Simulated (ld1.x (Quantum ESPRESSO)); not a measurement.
# Pseudopotential generation for Se: ultrasoft, PBEsol

Do these settings give a usable potential? It is generated, then checked for transferability, scattering, ghosts and hardness.

The numbers are computed with ld1.x (Quantum ESPRESSO) 7.5 (PBEsol, scalar-relativistic, spin-unpolarised reference atom).

## (1) The atom and the settings

The settings as typed:

* element: selenium (Se, Z = 34)
* type: ultrasoft
* frozen core: [Ar] 3d10
* valence charge: 6
* reference configuration: 4s2 4p4
* partial waves: 4s (bound): rcut 1.25, rcutus 1.55 bohr; 4s channel at 0.8 Ry: rcut 1.25, rcutus 1.55 bohr; 4p (bound): rcut 1.45, rcutus 1.65 bohr; 4p channel at 0.2 Ry: rcut 1.45, rcutus 1.65 bohr; 4d channel at -0.2 Ry: rc 1.65 bohr
* local potential: the d channel
* core correction: a·sin(br)/r model core inside 1.10 bohr
* augmentation charge: PSQ, inside the norm-conserving radii

## (2) Generation

Contents of Se.in:

```
 &input
   title='Se', zed=34., rel=1, dft='PBESOL', iswitch=3,
   config='[Ar] 3d10 4s2 4p4 4d-2',
   nld=3, rlderiv=1.80, eminld=-3.0, emaxld=5.0, deld=0.02
 /
 &inputp
   pseudotype=3, tm=.true., lloc=2,
   nlcc=.true., rcore=1.10,
   which_augfun='PSQ', rmatch_augfun_nc=.true.,
   file_pseudopw='Se.UPF', file_wfcaegen='ae.wfc', file_wfcncgen='nc.wfc', file_beta='beta', file_chi='chi', file_wfcusgen='us.wfc'
 /
5
4S  1  0   2.00   0.00  1.25  1.55  0.0
4S  1  0   0.00   0.80  1.25  1.55  0.0
4P  2  1   4.00   0.00  1.45  1.65  0.0
4P  2  1   0.00   0.20  1.45  1.65  0.0
4D  3  2  -2.00  -0.20  1.65  1.65  0.0
 &test
   configts(1)='4s2 4p4'
 /
```

On the command line:

```console
$ ld1.x < Se.in > Se.out
```

What the program wrote to Se.out (without the banner and most projector matrices):

```text
     Program LD1 v.7.5
     --------------------------- All-electron run ----------------------------

     Se
     scalar relativistic calculation

     atomic number is 34.00
     dft =PBESOL   lsd =0 sic =0 latt =0  beta=0.20 tr2=1.0E-14
     Exchange-correlation= PBESOL
                           (   1   4  10   8   0   0   0)
     mesh =1211 r(mesh) =  99.34906 a.u. xmin = -7.00 dx = 0.01250
     1 Ry =  13.60569312 eV, c = 137.03599908

     n l     nl                  e(Ry)          e(Ha)          e(eV)
     1 0     1S 1( 2.00)      -918.3905      -459.1953    -12495.3394
     2 0     2S 1( 2.00)      -118.0358       -59.0179     -1605.9587
     2 1     2P 1( 6.00)      -103.8487       -51.9243     -1412.9329
     3 0     3S 1( 2.00)       -15.6618        -7.8309      -213.0903
     3 1     3P 1( 6.00)       -11.2273        -5.6137      -152.7552
     3 2     3D 1(10.00)        -3.9042        -1.9521       -53.1197
     4 0     4S 1( 2.00)        -1.2709        -0.6355       -17.2916
     4 1     4P 1( 4.00)        -0.4785        -0.2392        -6.5101

     final scf error:  7.0E-15 reached in  37 iterations

     Etot =   -4856.606378 Ry,   -2428.303189 Ha,  -66077.495998 eV

     Ekin =    4955.356302 Ry,    2477.678151 Ha,   67421.057162 eV
     Encl =  -11711.959396 Ry,   -5855.979698 Ha, -159349.325415 eV
     Eh   =    2072.227662 Ry,    1036.113831 Ha,   28194.093646 eV
     Exc  =    -172.230946 Ry,     -86.115473 Ha,   -2343.321391 eV

     normalization and overlap integrals

     s(1S/1S) =  1.000000  <r> =   0.0441  <r2> =    0.0026  r(max) =   0.0287
     s(2S/2S) =  1.000000  <r> =   0.1961  <r2> =    0.0453  r(max) =   0.1651
     s(2P/2P) =  1.000000  <r> =   0.1712  <r2> =    0.0359  r(max) =   0.1318
     s(3S/3S) =  1.000000  <r> =   0.5745  <r2> =    0.3801  r(max) =   0.5021
     s(3P/3P) =  1.000000  <r> =   0.5899  <r2> =    0.4084  r(max) =   0.5021
     s(3D/3D) =  1.000000  <r> =   0.6308  <r2> =    0.4982  r(max) =   0.4544
     s(4S/4S) =  1.000000  <r> =   1.7946  <r2> =    3.7050  r(max) =   1.5085
     s(4P/4P) =  1.000000  <r> =   2.2971  <r2> =    6.2421  r(max) =   1.7970

     ------------------------ End of All-electron run ------------------------

     --------------------- Generating US pseudopotential ---------------------

      Generating local pot.: lloc=2, matching radius rcloc =   1.6500

      Computing core charge for nlcc:

       r > 1.10 : true rho core
       r < 1.10 : rho core = a sin(br)/r    a=   9.04  b=   2.43

      Integrated core pseudo-charge :   5.41
      Wfc-us  4S rcutus= 1.566  Estimated cut-off energy=    18.36 Ry
      Wfc-us  4S rcutus= 1.566  Estimated cut-off energy=    22.06 Ry
      Wfc-us  4P rcutus= 1.646  Estimated cut-off energy=    27.12 Ry
      Wfc-us  4P rcutus= 1.646  Estimated cut-off energy=    28.11 Ry

     Q pseudized with Bessel functions
     Expected ecutrho=     133.1414 due to l1=  1   l2=  1

     ------------------- End of pseudopotential generation -------------------

     [... the all-electron block is printed once more ...]


     Computing logarithmic derivative in   1.80834
     Computing logarithmic derivative in   1.80834
     Computing the partial wave expansion
     R is outside the sphere for l=    0 j= 0.00
     R is outside the sphere for l=    0 j= 0.00
     R is outside the sphere for l=    1 j= 0.00
     R is outside the sphere for l=    1 j= 0.00
       no projector for channel:   2

     ---------------------- Testing the pseudopotential ----------------------

     Se
     scalar relativistic calculation

     atomic number is 34.00   valence charge is  6.00
     dft =PBESOL   lsd =0 sic =0 latt =0  beta=0.20 tr2=1.0E-14
     mesh =1211 r(mesh) =  99.34906 xmin = -7.00 dx = 0.01250

     n l     nl             e AE (Ry)        e PS (Ry)    De AE-PS (Ry)
     1 0     4S   1( 2.00)       -1.27091       -1.27092        0.00001
     2 1     4P   1( 4.00)       -0.47848       -0.47849        0.00000

     eps = 7.8E-15  iter =  4

     Etot =   -4856.606378 Ry,   -2428.303189 Ha,  -66077.495998 eV
     Etotps =   -26.631935 Ry,     -13.315967 Ha,    -362.345930 eV

     Ekin =       6.272859 Ry,       3.136430 Ha,      85.346596 eV
     Encl =     -38.655191 Ry,     -19.327595 Ha,    -525.930660 eV
     Ehrt =      15.363198 Ry,       7.681599 Ha,     209.026962 eV
     Ecxc =     -12.452117 Ry,      -6.226058 Ha,    -169.419682 eV
     (Ecc =      -7.755289 Ry,      -3.877644 Ha,    -105.516076 eV)
     Epseu=       2.839315 Ry,       1.419658 Ha,      38.630854 eV

     ---------------------- End of pseudopotential test ----------------------
```

Run time: 2.8 s. Hardware: 1 thread, shared host. (Generation and the later configuration tests together.)

Partial waves on a coarse radial grid (AE all-electron, PS pseudo):

| r (bohr) | 4s AE | 4s PS | 4p AE | 4p PS |
| --- | --- | --- | --- | --- |
| 0.082 | 0.1377 | 0.0562 | 0.1814 | 0.0044 |
| 0.165 | 0.2126 | 0.1134 | 0.1061 | 0.0178 |
| 0.248 | -0.0580 | 0.1710 | -0.0988 | 0.0396 |
| 0.330 | -0.3014 | 0.2285 | -0.2516 | 0.0688 |
| 0.413 | -0.4019 | 0.2872 | -0.3108 | 0.1050 |
| 0.495 | -0.3686 | 0.3455 | -0.2889 | 0.1465 |
| 0.578 | -0.2481 | 0.4047 | -0.2132 | 0.1928 |
| 0.660 | -0.0867 | 0.4627 | -0.1100 | 0.2417 |
| 0.742 | 0.0862 | 0.5196 | 0.0044 | 0.2924 |
| 0.825 | 0.2538 | 0.5754 | 0.1202 | 0.3444 |
| 0.908 | 0.4031 | 0.6283 | 0.2292 | 0.3957 |
| 0.990 | 0.5278 | 0.6768 | 0.3264 | 0.4449 |
| 1.072 | 0.6288 | 0.7206 | 0.4117 | 0.4917 |
| 1.155 | 0.7079 | 0.7590 | 0.4855 | 0.5357 |
| 1.238 | 0.7656 | 0.7906 | 0.5471 | 0.5760 |
| 1.320 | 0.8041 | 0.8142 | 0.5966 | 0.6113 |
| 1.402 | 0.8268 | 0.8296 | 0.6358 | 0.6420 |
| 1.485 | 0.8360 | 0.8363 | 0.6659 | 0.6677 |
| 1.568 | 0.8339 | 0.8339 | 0.6875 | 0.6877 |
| 1.650 | 0.8226 | 0.8226 | 0.7014 | 0.7014 |
| 1.733 | 0.8040 | 0.8040 | 0.7091 | 0.7091 |
| 1.815 | 0.7800 | 0.7800 | 0.7111 | 0.7111 |
| 1.898 | 0.7516 | 0.7516 | 0.7084 | 0.7084 |
| 1.980 | 0.7205 | 0.7205 | 0.7018 | 0.7018 |
| 2.062 | 0.6874 | 0.6874 | 0.6920 | 0.6920 |
| 2.145 | 0.6527 | 0.6527 | 0.6793 | 0.6793 |

(Continued in part 2 of 2.)
